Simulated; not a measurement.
# MgO: a closer look at a trial structure, part 2 of 4

The task, for MgO: compute bands, density of states and charges, tighten the relaxation, test it by its phonons, get its elastic tensor and see how the gap depends on the functional.

DFT PBE, scalar-relativistic, plane waves, PAW. The steps go on from the part before.

**5. Changing settings: symmetry.detect false, ecutwfc 700 eV, xc_grid 1**

The input, input.yaml:

```yaml
crystal:
  lattice:
    - [0.0, 2.12687993, 2.12687993]
    - [2.12687993, 0.0, 2.12687993]
    - [2.12687993, 2.12687993, 0.0]
  atoms:
    - { symbol: Mg, position: [0.5, 0.5, 0.5] }
    - { symbol: O, position: [0.0, 0.0, 0.0] }
  symmetry: { detect: false }
basis:
  ecutwfc: "700 eV"
  xc_grid: 1
kpoints:
  mp_grid: { grid: [12, 12, 12] }
hamiltonian:
  xc: pbe
scf:
  occupations: { method: fixed }
output:
  forces: true
  eigenvalues: true
  stress: true
```

Command:

```
> dft run input.yaml --threads 1 --pin off --max-ram 2048MiB --backend cpu --events-out ev --progress --plain --runs-dir out
```

What it wrote:

```text
Warning: RAYON_NUM_THREADS=1 ignored (pool sized by the plan → 1); use --threads N
Engine: dft, aarch64-unknown-linux-gnu
Pseudopotentials: kind: paw
Pseudopotential: Mg, paw, valence charge 10, recommended cutoff 420 eV (normal), Mg.paw
Pseudopotential: O, paw, valence charge 6, recommended cutoff 420 eV (normal), O.paw
Functional definition: PBE
  parameter kappa = 0.804
  parameter beta = 0.06672455060314922
  exchange = pbe_x(kappa = kappa, mu = beta*pi^2/3)
  correlation = pbe_c(beta = beta)
Crystal: 2 atoms, lattice volume = 19.242 Å³
Basis set: ecut = 700 eV, 869 PW (Γ)
Bands: 12, of which v1, the nominal top of the filled ones, is band 8 counted from 1 (7 counted from 0)
Symmetry: 1 space group operations
k-points: 868 of 1728 (time reversal used)
Non-local potential: Mg, projectors of the file, l = 0: 3, l = 1: 2, l = 2: 1
Non-local potential: O, projectors of the file, l = 0: 2, l = 1: 2, l = 2: 1
PAW form: soft (Blöchl's): semilocal exchange-correlation on the pseudo side does not see the compensation charge
PAW one-centre angular grid: Mg, 110 points (default); XC on 64 Gauss nodes
PAW one-centre angular grid: O, 110 points (default); XC on 64 Gauss nodes
Initial density: superposition of atomic densities (neutral atoms: chi_scale 0, normalization atom), corrected by the library's trained network
Initial wavefunctions: pseudopotential atomic-orbital guess
Functional: x = pbe(κ = 0.804, μ = 0.2195149727645171), c = pbe(β = 0.06672455060314922)
SCF iter   1: F=—  HF=-2494.145320 eV  |F-HF|=—  |Δ(HF+E_count)|=         —  Δρ=9.87e-4  dr2=4.66e-5  ethr=1.77e-3  ⟨swp⟩=4.8  Hψ=54671  notcnv=0  defer=1458
preconditioner: auto → none  [insulator: Δε(μ)=4.464 eV  Ē_g=18.202 eV  n_scr=8 (ndim 8)  ℏωp=23.9 eV  f_vac=0.000  ε∞_Penn≈2.7]
SCF iter   2: F=—  HF=-2494.145258 eV  |F-HF|=—  |Δ(HF+E_count)|=   6.13e-5  Δρ=5.95e-4  dr2=3.86e-5  ethr=2.91e-7  ⟨swp⟩=2.5  Hψ=26498  notcnv=0  defer=1734
SCF iter   3: F=—  HF=-2494.145257 eV  |F-HF|=—  |Δ(HF+E_count)|=   7.56e-7  Δρ=3.30e-4  dr2=3.32e-6  ethr=2.42e-7  ⟨swp⟩=2.0  Hψ=12140  notcnv=0  defer=1734
SCF iter   4: F=—  HF=-2494.145274 eV  |F-HF|=—  |Δ(HF+E_count)|=   1.65e-5  Δρ=1.02e-4  dr2=1.40e-6  ethr=2.07e-8  ⟨swp⟩=2.6  Hψ=16226  notcnv=0  defer=1734
SCF iter   5: F=—  HF=-2494.145274 eV  |F-HF|=—  |Δ(HF+E_count)|=   3.92e-7  Δρ=5.07e-5  dr2=3.70e-7  ethr=8.76e-9  ⟨swp⟩=1.1  Hψ=10554  notcnv=0  defer=1734
SCF iter   6: F=-2494.145273 eV  HF=-2494.145273 eV  |F-HF|=4.58e-9  |Δ(HF+E_count)|=   1.21e-7  Δρ=6.14e-6  dr2=5.44e-9  ethr=6.25e-10  ⟨swp⟩=6.9  Hψ=54506  notcnv=0
SCF 1 converged in 6 iterations: F = -2494.145273 eV  dr2 = 5.44e-9
SCF converged after 6 iterations
Free energy (F): -2494.145273 eV
Harris-Foulkes:  -2494.145273 eV  (|F-HF|=4.58e-9)
Internal energy: -2494.145273 eV  (E = F + TS)
E sigma→0 (E₀):  -2494.145273 eV
Fermi energy:    7.772906 eV
--- Per-component energies (eV) ---
  E_band       = -298.661885
  E_kinetic    = 254.885229
  E_local      = -1620.981018  (includes V_loc(G=0)·N_el)
  E_nonlocal   = 142.882765
  E_hartree    = 560.979624
  E_xc         = -104.989685
  E_vxc        = -134.523671  (∫ρ·V_xc dr)
  E_paw        = -450.194884  (= ΣΔE_a)
  E_vpaw       = -62.882977  (= ΣTr[D̂ρ^β])
  E_aug_tail   = 0.000257  (compensation charges beyond the density's cutoff)
  E_ewald      = -1276.727560
  E_smearing   = -0.000000  (= −TS)
  E_closure    = -0.000000  (closes the sum)
  Σ components = -2494.145273   (vs F -2494.145273, Δ=0.00e0)
--- Forces (eV/Å), atoms counted from 1 ---
  atom   1  Mg    -0.00000001    -0.00000000    -0.00000004
  atom   2  O      0.00000001     0.00000001     0.00000001
  max |Σ_I F_I| component: 2.39e-8 eV/Å
--- Stress (GPa, compression-positive) ---
        0.023517       0.000181       0.000179
        0.000181       0.023517       0.000181
        0.000179       0.000181       0.023512
  P = ⅓ Tr σ = 0.0235 GPa (0.235 kbar)
--- Band table (eV; the first three rows and the last of 868) ---
  k-point 0: bands = ["-64.6293", "-31.3540", "-31.3540", "-31.3540", "-9.3306", "7.7729", "7.7729", "7.7729", "12.2349", "23.4222", "23.4222", "23.4222"]
  k-point 1: bands = ["-64.6288", "-31.3591", "-31.3545", "-31.3545", "-9.2583", "7.3068", "7.7281", "7.7281", "12.6925", "22.4658", "23.5842", "23.5842"]
  k-point 2: bands = ["-64.6274", "-31.3732", "-31.3559", "-31.3559", "-9.0543", "6.2909", "7.6084", "7.6084", "13.6597", "21.0936", "23.9600", "23.9600"]
  k-point 867: bands = ["-64.6218", "-31.4303", "-31.3618", "-31.3618", "-8.0881", "3.2950", "7.1548", "7.1548", "15.5044", "20.0513", "23.8147", "23.8147"]
```

Run time: 28 s. Hardware: 1 thread of Arm Neoverse V2, shared host; peak memory 0.72 GiB.

| run | ending | energy change | pressure (GPa) | gap (eV) | force (eV/Å) | cycles | time |
| --- | --- | --- | --- | --- | --- | --- | --- |
| step 4 | converged | 0 | 0.0 | 4.46 | 0.00 | 12 | 2.4 s |
| variant | converged | -3.1 meV/atom | 0.0 | 4.46 | 0.00 | 6 | 28 s |

Changing the use of symmetry, cutoff and numerical grids moves the energy by -3.1 meV/atom.

**6. Phonon dispersion**

The input, input.yaml:

```yaml
crystal:
  lattice:
    - [0.0, 2.12687993, 2.12687993]
    - [2.12687993, 0.0, 2.12687993]
    - [2.12687993, 2.12687993, 0.0]
  atoms:
    - { symbol: Mg, position: [0.5, 0.5, 0.5] }
    - { symbol: O, position: [0.0, 0.0, 0.0] }
basis:
  ecutwfc: 420
kpoints:
  mp_grid: { grid: [12, 12, 12] }
hamiltonian:
  xc: pbe
scf:
  occupations: { method: fixed }
output:
  eigenvalues: true
phonons:
  method: dfpt
  dielectric: true
  rigid_motions: translations
  eigenvectors: true
  qmesh: [4, 4, 4]
  temperatures: { t_max: 1000, t_step: 100 }
  qpath:
    path:
      - [[0.0, 0.0, 0.0], [0.5, 0.0, 0.5], [0.625, 0.25, 0.625]]
      - [[0.375, 0.375, 0.75], [0.0, 0.0, 0.0], [0.5, 0.5, 0.5], [0.5, 0.25, 0.75], [0.5, 0.0, 0.5]]
    npoints: 8
```

Command:

```
> dft run input.yaml --threads 1 --pin off --max-ram 2048MiB --backend cpu --events-out ev --progress --plain --runs-dir out
```

What it wrote:

```text
Warning: RAYON_NUM_THREADS=1 ignored (pool sized by the plan → 1); use --threads N
[... 9 set-up lines as earlier in the session ...]
Crystal: 2 atoms, lattice volume = 19.242 Å³
Basis set: ecut = 420 eV, 339 PW (Γ), exchange–correlation on 48×48×48 points (8 copies of the dense FFT grid, shifted against one another)
Bands: 12, of which v1, the nominal top of the filled ones, is band 8 counted from 1 (7 counted from 0)
[... 1 set-up line as earlier in the session ...]
k-points: 163 of 1728 (irreducible under 8 space group operations, time reversal used)
[... 8 set-up lines as earlier in the session ...]
SCF iter   1: F=—  HF=-2494.139015 eV  |F-HF|=—  |Δ(HF+E_count)|=         —  Δρ=6.21e-4  dr2=2.52e-5  ethr=1.77e-3  ⟨swp⟩=4.6  Hψ=10174  notcnv=0  defer=262
preconditioner: auto → none  [insulator: Δε(μ)=4.462 eV  Ē_g=18.203 eV  n_scr=8 (ndim 8)  ℏωp=23.9 eV  f_vac=0.000  ε∞_Penn≈2.7]
SCF iter   2: F=—  HF=-2494.138955 eV  |F-HF|=—  |Δ(HF+E_count)|=   5.95e-5  Δρ=4.95e-4  dr2=2.78e-5  ethr=1.57e-7  ⟨swp⟩=2.5  Hψ=5012  notcnv=0  defer=324
SCF iter   3: F=—  HF=-2494.138959 eV  |F-HF|=—  |Δ(HF+E_count)|=   4.33e-6  Δρ=2.36e-4  dr2=2.38e-6  ethr=1.57e-7  ⟨swp⟩=2.0  Hψ=2295  notcnv=0  defer=225
SCF iter   4: F=—  HF=-2494.138988 eV  |F-HF|=—  |Δ(HF+E_count)|=   2.84e-5  Δρ=9.10e-5  dr2=1.02e-6  ethr=1.49e-8  ⟨swp⟩=2.6  Hψ=3014  notcnv=0  defer=86
SCF iter   5: F=—  HF=-2494.138989 eV  |F-HF|=—  |Δ(HF+E_count)|=   8.49e-7  Δρ=5.11e-5  dr2=3.61e-7  ethr=6.40e-9  ⟨swp⟩=1.0  Hψ=1956  notcnv=0
SCF iter   6: F=—  HF=-2494.138988 eV  |F-HF|=—  |Δ(HF+E_count)|=   9.18e-8  Δρ=1.48e-5  dr2=3.14e-8  ethr=2.26e-9  ⟨swp⟩=2.2  Hψ=2322  notcnv=0
SCF iter   7: F=—  HF=-2494.138988 eV  |F-HF|=—  |Δ(HF+E_count)|=   9.19e-9  Δρ=3.28e-6  dr2=1.56e-9  ethr=1.96e-10  ⟨swp⟩=2.4  Hψ=2451  notcnv=0
SCF iter   8: F=-2494.138988 eV  HF=-2494.138988 eV  |F-HF|=2.55e-11  |Δ(HF+E_count)|=  4.66e-10  Δρ=4.49e-7  dr2=2.95e-11  ethr=1.00e-12  ⟨swp⟩=6.2  Hψ=11288  notcnv=0
SCF 1 converged in 8 iterations: F = -2494.138988 eV  dr2 = 2.95e-11
NSCF: frozen V_eff on 1 k-points
DFPT response loops at Γ: preconditioner auto → none (the input reference at scf.mixing.eps_inf says where Resta's filter doesn't serve); β = 0.50; Broyden in place of MSR1
NSCF: frozen V_eff on 72 k-points
NSCF: frozen V_eff on 1872 k-points
DFPT response loops at q = (0, 0, 0.25) (fractional): mixed as the last ones told, above
NSCF: frozen V_eff on 952 k-points
DFPT response loops at q = (0, 0, -0.5) (fractional): mixed as the last ones told, above
NSCF: frozen V_eff on 1020 k-points
DFPT response loops at q = (0, 0.25, 0.25) (fractional): mixed as the last ones told, above
NSCF: frozen V_eff on 3456 k-points
DFPT response loops at q = (0, 0.25, -0.5) (fractional): mixed as the last ones told, above
NSCF: frozen V_eff on 1872 k-points
DFPT response loops at q = (0, 0.25, -0.25) (fractional): mixed as the last ones told, above
NSCF: frozen V_eff on 560 k-points
DFPT response loops at q = (0, -0.5, -0.5) (fractional): mixed as the last ones told, above
NSCF: frozen V_eff on 1020 k-points
DFPT response loops at q = (0.25, -0.5, -0.25) (fractional): mixed as the last ones told, above
SCF converged after 8 iterations
Free energy (F): -2494.138988 eV
Harris-Foulkes:  -2494.138988 eV  (|F-HF|=2.55e-11)
Internal energy: -2494.138988 eV  (E = F + TS)
E sigma→0 (E₀):  -2494.138988 eV
Fermi energy:    7.774095 eV
--- Per-component energies (eV) ---
  E_band       = -298.653160
  E_kinetic    = 255.003659
  E_local      = -1620.975263  (includes V_loc(G=0)·N_el)
  E_nonlocal   = 142.756299
  E_hartree    = 560.968567
  E_xc         = -105.022870
  E_vxc        = -134.566338  (∫ρ·V_xc dr)
  E_paw        = -450.144292  (= ΣΔE_a)
  E_vpaw       = -62.811005  (= ΣTr[D̂ρ^β])
  E_aug_tail   = 0.002471  (compensation charges beyond the density's cutoff)
  E_ewald      = -1276.727560
  E_smearing   = -0.000000  (= −TS)
  E_closure    = 0.000000  (closes the sum)
  Σ components = -2494.138988   (vs F -2494.138988, Δ=0.00e0)
--- Band table (eV; the first three rows and the last of 163) ---
  k-point 0: bands = ["-64.6282", "-31.3526", "-31.3526", "-31.3526", "-9.3312", "7.7741", "7.7741", "7.7741", "12.2351", "23.4246", "23.4246", "23.4246"]
  k-point 1: bands = ["-64.6277", "-31.3578", "-31.3532", "-31.3532", "-9.2590", "7.3066", "7.7285", "7.7285", "12.6926", "22.4680", "23.5864", "23.5864"]
  k-point 2: bands = ["-64.6263", "-31.3719", "-31.3546", "-31.3546", "-9.0551", "6.2908", "7.6087", "7.6087", "13.6600", "21.0956", "23.9624", "23.9624"]
  k-point 162: bands = ["-64.6182", "-31.3979", "-31.3979", "-31.3800", "-7.8185", "4.9319", "4.9319", "6.0617", "19.2338", "19.2338", "19.6009", "22.9260"]
--- Phonons (Γ-DFPT): 2 representative perturbations + reference, on 163 of 1728 k-points (Σ response iterations 7) ---
  k mesh reduced under 8 symmetry operations, with k and −k counted as one. Each operation leaves every solved perturbation unchanged. A smaller set is not considered because the run solves the response to a homogeneous field
  ASR residual: 3.495e-4 → 0.000e0 eV/Å²; symmetrization residual: 1.930e-6 eV/Å²
  ASR residual per site (eV/Å²): 1.01e-4 3.49e-4
  Γ frequencies (cm⁻¹): 0.00 0.00 0.00 364.75 364.75 364.75
  ε∞ (high-frequency dielectric tensor):
        3.240698    -0.000000     0.000000
        0.000000     3.240698    -0.000000
        0.000000     0.000000     3.240698
  ε⁰ (static dielectric tensor: ions relaxed, cell fixed):
       11.196592    -0.000000    -0.000000
        0.000000    11.196592     0.000000
       -0.000000     0.000000    11.196592
  ε⁰ − ε∞ (ionic part):
        7.955894     0.000000    -0.000000
        0.000000     7.955894     0.000000
       -0.000000     0.000000     7.955894
  softest optical mode at Γ: 364.75 cm⁻¹; the repairs (sum rule, projections) moved no ω² at Γ by more than (2.48 cm⁻¹)²
  Born effective charges Z* (e; rows j = field, columns β = displacement):
    site 0:
         1.99836   -0.00000   -0.00000
         0.00000    1.99836    0.00000
         0.00000   -0.00000    1.99836
    site 1:
        -1.99836    0.00000    0.00000
        -0.00000   -1.99836    0.00000
         0.00000    0.00000   -1.99836
  Z* charge neutrality: 6.130e-6 e pre-enforcement
  k-mesh period / interband length: 36.1 Å / 1.50 Å = 24.03 at k = (0.0000, 0.0000, 0.0000), direct gap 4.461 eV — 14 or more, which is no proof of convergence
  optical modes at Γ without the LO–TO term, one row a degenerate level:
      ω (cm⁻¹)  modes    IR ((D/Å)²/amu)
        364.75      3            28.6478
  optical modes at Γ + LO–TO along q̂ = [1.0000, 0.0000, 0.0000]:
      ω (cm⁻¹)  modes    IR ((D/Å)²/amu)
        364.75      2            19.0986
        677.98      1             9.5493
  optical modes at Γ + LO–TO along q̂ = [0.0000, 1.0000, 0.0000]:
      ω (cm⁻¹)  modes    IR ((D/Å)²/amu)
        364.75      2            19.0986
        677.98      1             9.5493
  optical modes at Γ + LO–TO along q̂ = [0.0000, 0.0000, 1.0000]:
      ω (cm⁻¹)  modes    IR ((D/Å)²/amu)
        364.75      2            19.0986
        677.98      1             9.5493
--- Phonons (arbitrary-q DFPT): 8 irreducible q on the 4×4×4 mesh ---
  q = [0.0000, 0.0000, 0.0000] (star 1, of the zone-centre solve; hermiticity 8.18e-7, symmetrization 3.46e-14): -0.00 0.00 0.00 364.75 364.75 364.75
  q = [0.0000, 0.0000, 0.2500] (star 8, 2 solved perturbations on 936 of 1728 k-point pairs; hermiticity 1.21e-7, symmetrization 1.25e-13): 171.91 171.91 315.45 358.35 358.35 647.21
  q = [0.0000, 0.0000, -0.5000] (star 4, 2 solved perturbations on 476 of 1728 k-point pairs; hermiticity 2.14e-14, symmetrization 8.41e-13): 257.74 257.74 338.10 338.10 527.18 547.59
  q = [0.0000, 0.2500, 0.2500] (star 6, 4 solved perturbations in 1608 linear systems a pass and spin channel, the states on 510 of 1728 k-point pairs; hermiticity 1.34e-7, symmetrization 7.70e-14): 211.10 211.10 306.18 390.27 390.27 596.11
  q = [0.0000, 0.2500, -0.5000] (star 24, 4 solved perturbations in 5328 linear systems a pass and spin channel, the states on 1728 of 1728 k-point pairs; hermiticity 1.37e-7, symmetrization 9.00e-14): 267.18 310.64 383.39 411.94 429.99 533.39
  q = [0.0000, 0.2500, -0.2500] (star 12, 4 solved perturbations in 2892 linear systems a pass and spin channel, the states on 936 of 1728 k-point pairs; hermiticity 2.42e-7, symmetrization 2.20e-13): 246.41 307.51 348.09 393.95 431.28 564.31
  q = [0.0000, -0.5000, -0.5000] (star 3, 4 solved perturbations in 886 linear systems a pass and spin channel, the states on 280 of 1728 k-point pairs; hermiticity 1.77e-7, symmetrization 1.04e-13): 279.58 279.58 400.07 418.06 418.06 525.81
  q = [0.2500, -0.5000, -0.2500] (star 6, 4 solved perturbations in 1544 linear systems a pass and spin channel, the states on 510 of 1728 k-point pairs; hermiticity 2.15e-7, symmetrization 9.06e-14): 328.40 357.27 357.27 419.59 474.44 474.44
  sum rule: each row above includes the acoustic sum rule's correction from the zone centre's row sums; it moved no ω² by more than (2.44 cm⁻¹)²
  mesh force constants: q→R imaginary residual 1.67e-18; ASR residual 3.495e-4 → 0.000e0 eV/Å²; symmetrization residual 1.066e-14 eV/Å²
  interpolated dispersion: 51 rows × 6 modes
  density of states and harmonic sums: on the 28×28×28 q-mesh, interpolated from the force constants of a 4×4×4 supercell (with the dipole–dipole term)
  largest difference from the sums on the solved wave vectors: F 7.77e-3 eV, S 1.19e-5 and C_V 3.96e-6 eV/K
  zero-point energy: 0.139987 eV/cell   skipped modes (ω ≤ 0): 3   left out of the sums: 2.28e-5 of the cell's modes: C_V's classical limit lies that fraction below 3 k_B per atom; for a crystal, a wire or a layer, F and S can be off by more, and a phonons.interpolated_qmesh denser along its periods is the remedy for the sampling
```

Run time: 4.6 min. Hardware: 1 thread of Arm Neoverse V2, shared host; peak memory 1.1 GiB.

Frequencies at the path's corners, from the force constants of the 4×4×4 mesh (cm⁻¹):

```
point              frequencies
    X  280 280 400 418 418 526
    U  282 368 378 389 467 500
    K  282 368 378 389 467 500
    L  258 258 338 338 527 548
    W  328 357 357 420 474 474
```

Phonon density of states in bins of 20 cm⁻¹:

(bin centre (cm⁻¹), share of modes (%)): (10, 0.0), (30, 0.0), (50, 0.1), (70, 0.1), (90, 0.2), (110, 0.3), (130, 0.5), (150, 0.7), (170, 1.0), (190, 1.4), (210, 2.0), (230, 2.9), (250, 4.7), (270, 7.4), (290, 6.0), (310, 3.8), (330, 3.1), (350, 8.2), (370, 9.3), (390, 11.7), (410, 9.6), (430, 3.3), (450, 3.8), (470, 2.4), (490, 1.6), (510, 3.2), (530, 3.4), (550, 2.5), (570, 1.9), (590, 1.5), (610, 1.3), (630, 1.0), (650, 0.8), (670, 0.4)

Harmonic thermodynamics from phthermo.tsv, per atom:

| T (K) | F_vib (meV) | S (k_B) | C_V (k_B) |
| --- | --- | --- | --- |
| 0 | 70.0 | 0.00 | 0.00 |
| 100 | 69.6 | 0.19 | 0.55 |
| 200 | 64.9 | 0.95 | 1.70 |
| 300 | 53.1 | 1.77 | 2.28 |
| 400 | 34.7 | 2.47 | 2.56 |
| 500 | 10.8 | 3.06 | 2.71 |
| 600 | -17.7 | 3.56 | 2.79 |
| 700 | -50.3 | 3.99 | 2.84 |
| 800 | -86.4 | 4.38 | 2.88 |
| 900 | -125.6 | 4.72 | 2.90 |
| 1000 | -167.6 | 5.02 | 2.92 |

(Part 2 of 4 ends here.)
